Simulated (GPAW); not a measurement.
MoI:

```
Mo I
1.0
     3.62326    0.00000    0.00000
     0.00000    3.62326    0.00000
     0.00000    0.00000    5.04208
Mo I
1 1
Direct
  0.50000 0.50000 0.50000
  0.00000 0.00000 0.50000
```

The cell was built by a generator and needn't be a form met in nature.

| Item | Value |
| --- | --- |
| Program | GPAW 26.7.0 |
| Task | relaxation of cell and atoms |
| Functional | PBE |
| Dispersion | D4 |
| Potentials or basis | GPAW PAW data sets (gpaw-data 1.2.1) |
| Cutoff | 600 eV |
| Basis | pw |
| k mesh | 7 × 7 × 5 |
| Occupations | fermi-dirac, width 0.05 eV |
| Spin | no spin polarisation |

At the start: pressure 10.1 GPa; volume 33.10 Å³/atom.

Problem. How do energy, volume and symmetry change on relaxing?

Solution. Over 24 steps the energy falls by 898.6 meV/atom and the volume is 23.20 Å³/atom (-29.9 %); space group P4/mmm (No. 123, to 0.05 Å).

The path:
```csv
step,energy change (eV),largest force (eV/Å),pressure (GPa),volume (Å³)
1,0.0000,0.0000,10.14,66.19
2,-0.2945,0.0000,3.96,69.23
3,-0.4490,0.0000,1.08,72.05
4,-0.4627,0.0000,-6.25,75.66
5,-0.5418,0.0000,-4.35,73.32
6,-0.5767,0.0000,1.21,69.94
7,-0.6616,0.0000,-1.03,68.96
8,-0.9725,0.0000,-5.80,63.90
9,-1.2482,0.0000,-3.71,59.64
10,-1.3365,0.0000,-9.01,57.19
11,-1.5741,0.0000,-8.87,53.47
12,-1.6179,0.0000,-5.82,48.98
13,-1.6331,0.0000,-5.12,48.33
14,-1.4564,0.0000,10.60,42.19
15,-1.6620,0.0000,-3.53,47.15
16,-1.6739,0.0000,-2.48,46.48
17,-1.6844,0.0000,0.22,45.04
18,-1.6844,0.0000,-0.18,45.24
19,-1.6858,0.0000,-0.82,45.65
20,-1.7034,0.0000,-0.19,45.56
21,-1.7623,0.0000,0.70,45.57
22,-1.6063,0.0000,4.64,46.49
23,-1.7971,0.0000,0.22,46.35
24,-1.7971,0.0000,0.11,46.40
```

Final structure:
```
CELL_PARAMETERS angstrom
3.85809 0.00000 0.00000
0.00000 3.85809 0.00000
0.00000 0.00000 3.11709
ATOMIC_POSITIONS crystal
Mo 0.50000 0.50000 0.50000
I 0.00000 0.00000 0.50000
```

Caveat: the real-space grid changes only in steps as the cell moves; the volume moved by over 15 % at a fixed basis, so the end points are rough; an odd number of electrons without spin polarisation forces a metal; a magnetic or distorted state may lie lower.

The PBE+D4 cell relaxation behind this (2 atoms in its input) took 4.3 min on one thread of Intel Xeon 6975P-C (Granite Rapids). The host was shared, so the time is rough.
